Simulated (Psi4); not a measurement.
**AgCl (silver chloride) at HSE06/def2-TZVPP (core potential)**

Aim: the vertical singlet–triplet gap of AgCl (silver chloride) at HSE06/def2-TZVPP (core potential), from 2 runs. 

The results are computed with Psi4 1.11.

1 further run of the same task is left out (set aside as unsound or not needed).

## 1. The structure to begin with

AgCl: 2 atoms, total charge 0, spin state singlet. SMILES: `[Cl][Ag]`. Geometry: relaxed at PBE0-D4/def2-TZVP.

Bond lengths: Cl1–Ag2 2.286 Å.

## 2. Energy and forces at HSE06/def2-TZVPP (core potential)

The input, input.json:

```json
{
 "schema_name": "qcschema_input",
 "schema_version": 1,
 "molecule": {
  "schema_name": "qcschema_molecule",
  "schema_version": 2,
  "symbols": ["Cl", "Ag"],
  "geometry": [1.86629352, -0.71337161, 0.92785553, -1.8105466, 0.59979907, -0.92029662],
  "molecular_charge": 0,
  "molecular_multiplicity": 1,
  "fix_symmetry": "c1",
  "fix_com": true,
  "fix_orientation": true
 },
 "driver": "gradient",
 "model": {
  "method": "hse06",
  "basis": "def2-TZVPP"
 },
 "keywords": {
  "puream": true,
  "e_convergence": 1e-09,
  "d_convergence": 1e-08,
  "scf_type": "pk",
  "dft_radial_points": 99,
  "dft_spherical_points": 590,
  "scf_properties": ["LOWDIN_CHARGES", "DIPOLE", "MULLIKEN_CHARGES"]
 }
}
```

Run with:

```bash
$ psi4 --qcschema input.json -n 1 --memory 1600MB
```

stdout:

```text
[...]
    !!!  WARNING: ECP capability is in beta. Please check occupations closely.  !!!
[...]
  Running in c1 symmetry.
[...]
  Nuclear repulsion =   74.774855657163940
[...]
  Multiplicity = 1
[...]
  Nalpha       = 18
  Nbeta        = 18
[...]
    Number of basis functions: 98
[...]
   @RKS iter   1:  -606.99381028727009   -2.76273e-01   4.68190e-03 ADIIS/DIIS
[...]
   @RKS iter  12:  -607.09377252270610   -1.01295e-10   3.79247e-09 DIIS
[...]
    Orbital Energies [Eh]
    ---------------------
    Doubly Occupied:
       1A   -101.635671     2A     -9.452931     3A     -7.183065
       4A     -7.178105     5A     -7.178105     6A     -3.792230
       7A     -2.380542     8A     -2.376918     9A     -2.376918
      10A     -0.753675    11A     -0.394523    12A     -0.375874
      13A     -0.375874    14A     -0.363179    15A     -0.363179
      16A     -0.281520    17A     -0.262863    18A     -0.262863
[...]
  @RKS Final Energy:  -607.09377252270610
   => Energetics <=
    Nuclear Repulsion Energy =             74.7748556571639398
    One-Electron Energy =               -1046.5707136409705527
    Two-Electron Energy =                 397.3400465706653222
    DFT Exchange-Correlation Energy =     -32.6379611095648130
    Empirical Dispersion Energy =           0.0000000000000000
    VV10 Nonlocal Energy =                  0.0000000000000000
    Total Energy =                       -607.0937725227061037
[...]
 Multipole Moments:
 ------------------------------------------------------------------------------------
     Multipole            Electronic (a.u.)      Nuclear  (a.u.)        Total (a.u.)
 ------------------------------------------------------------------------------------
 L = 1.  Multiply by 2.5417464519 to convert [e a0] to [Debye]
 Dipole X            :          0.8180016           -2.6733956           -1.8553940
 Dipole Y            :          1.3937825           -0.7311350            0.6626474
 Dipole Z            :          0.7794837           -1.7120918           -0.9326080
 Magnitude           :                                                    2.1797583
[...]
  Mulliken Charges: (a.u.)
   Center  Symbol    Alpha    Beta     Spin     Total
       1    CL     8.73126  8.73126  0.00000 -0.46252
       2    AG     9.26874  9.26874  0.00000  0.46252
   Total alpha = 18.00000, Total beta = 18.00000, Total charge = -0.00000
  Lowdin Charges: (a.u.)
   Center  Symbol    Alpha    Beta     Spin     Total
       1    CL     8.59103  8.59103  0.00000 -0.18206
       2    AG     9.40897  9.40897  0.00000  0.18206
  Total alpha = 18.00000, Total beta = 18.00000, Total charge = -0.00000
[...]
  -Total Gradient:
     Atom            X                  Y                   Z
    ------   -----------------  -----------------  -----------------
       1       -0.000038284812     0.000013673939    -0.000019243124
       2        0.000015862651    -0.000005668765     0.000007975949
[...]
```

The result, in JSON:

```text
{
 "driver": "gradient",
 "model": {
  "method": "hse06",
  "basis": "def2-TZVPP"
 },
 "success": true,
 "return_result": [-3.8284811777089534e-05, 1.367393891991281e-05, -1.9243123895430758e-05, 1.5862651393236393e-05, -5.668765037748769e-06, 7.975949311220254e-06],
 "properties": {
  "calcinfo_nbasis": 98,
  "calcinfo_nmo": 98,
  "calcinfo_nalpha": 18,
  "calcinfo_nbeta": 18,
  "calcinfo_natom": 2,
  "nuclear_repulsion_energy": 74.77485565716394,
  "return_energy": -607.0937725227061,
  "return_gradient": [-3.8284811777089534e-05, 1.367393891991281e-05, -1.9243123895430758e-05, 1.5862651393236393e-05, -5.668765037748769e-06, 7.975949311220254e-06],
  "scf_one_electron_energy": -1046.5707136409706,
  "scf_two_electron_energy": 397.3400465706653,
  "scf_xc_energy": -32.63796110956481,
  "scf_dipole_moment": [-1.8553939514321405, 0.6626474290264057, -0.9326080216576482],
  "scf_total_energy": -607.0937725227061,
  "scf_total_gradient": [-3.8284811777089534e-05, 1.367393891991281e-05, -1.9243123895430758e-05, 1.5862651393236393e-05, -5.668765037748769e-06, 7.975949311220254e-06],
  "scf_iterations": 12
 }
}
```

Run time: 26 s. Hardware: 1 thread of AMD EPYC 7R43 (Zen 3), shared host; peak memory 0.72 GiB.

## 3. The triplet, same level

The input, input.inp:

```
memory 1600 MB

molecule {
  0 3
  Cl     1.86629352    -0.71337161     0.92785553
  Ag    -1.81054660     0.59979907    -0.92029662
  units au
  symmetry c1
}

set globals {
  reference uks
  puream true
  e_convergence 1e-09
  d_convergence 1e-08
  scf_type pk
  dft_radial_points 99
  dft_spherical_points 590
  maxiter 100
}

result, w = gradient("hse06/def2-TZVPP", return_wfn=True)
oeprop(w, "WIBERG_LOWDIN_INDICES", "LOWDIN_CHARGES", "DIPOLE")
print_variables()
```

Run with:

```bash
$ psi4 -n 1 input.inp input.out
```

input.out:

```text
[...]
    !!!  WARNING: ECP capability is in beta. Please check occupations closely.  !!!
[...]
  Running in c1 symmetry.
[...]
  Nuclear repulsion =   74.774855657163940
[...]
  Multiplicity = 3
[...]
  Nalpha       = 19
  Nbeta        = 17
[...]
    Number of basis functions: 98
[...]
   @UKS iter   1:  -606.86393010358029   -1.49127e-01   5.60963e-03 DIIS/ADIIS
[...]
   @UKS iter  19:  -606.98406103792729   -2.97177e-10   3.71474e-09 DIIS
[...]
   @S^2 Observed:                2.004762491E+00
[...]
    Orbital Energies [Eh]
    ---------------------
    Alpha Occupied:
       1A   -101.707236     2A     -9.524585     3A     -7.261909
       4A     -7.247608     5A     -7.247608     6A     -3.859858
       7A     -2.460668     8A     -2.434006     9A     -2.434006
      10A     -0.833852    11A     -0.474703    12A     -0.429518
      13A     -0.429518    14A     -0.413303    15A     -0.413302
      16A     -0.362703    17A     -0.325567    18A     -0.325567
      19A     -0.188699
    Alpha Virtual:
      20A     -0.037301    21A     -0.037301    22A      0.013993
      23A      0.062828    24A      0.146641    25A      0.146641
[...]
  @UKS Final Energy:  -606.98406103792729
   => Energetics <=
    Nuclear Repulsion Energy =             74.7748556571639398
    One-Electron Energy =               -1044.4830426001076376
    Two-Electron Energy =                 395.2756592537721758
    DFT Exchange-Correlation Energy =     -32.5515333487558109
    Empirical Dispersion Energy =           0.0000000000000000
    VV10 Nonlocal Energy =                  0.0000000000000000
    Total Energy =                       -606.9840610379274040
[...]
  -Total Gradient:
     Atom            X                  Y                   Z
    ------   -----------------  -----------------  -----------------
       1        0.000000005818    -0.000000001771    -0.014969301579
       2       -0.000000008133     0.000000003073     0.014959023972
[...]
 Multipole Moments:
 ------------------------------------------------------------------------------------
     Multipole            Electronic (a.u.)      Nuclear  (a.u.)        Total (a.u.)
 ------------------------------------------------------------------------------------
 L = 1.  Multiply by 2.5417464519 to convert [e a0] to [Debye]
 Dipole X            :          0.0000000            0.0000000            0.0000000
 Dipole Y            :         -0.0000005           -0.0000000           -0.0000005
 Dipole Z            :        -35.3584669           35.1047149           -0.2537520
 Magnitude           :                                                    0.2537520
[...]
```

It took 34 s on 1 thread of AMD EPYC 7R43 (Zen 3), shared host; peak memory 0.73 GiB.

## 4. Summary of results

Level: HSE06/def2-TZVPP (core potential).

| quantity | value |
| --- | --- |
| singlet: total energy | -607.09377 Eh |
| singlet: dipole moment | 5.54 D |
| singlet: HOMO energy | -7.15 eV |
| singlet: LUMO energy | -3.56 eV |
| singlet: HOMO–LUMO gap | 3.59 eV |
| singlet: largest force on an atom | 0.002 eV/Å |
| triplet: total energy | -606.98406 Eh |
| triplet: dipole moment | 0.64 D |
| triplet: HOMO energy (highest over α and β) | -5.13 eV |
| triplet: ⟨S²⟩ | 2.005 |
| triplet: largest force on an atom | 0.770 eV/Å |
| vertical energy of the triplet above the singlet | 2.985 eV |

In words: At this shape the triplet lies 2.99 eV (288 kJ/mol) above the singlet.
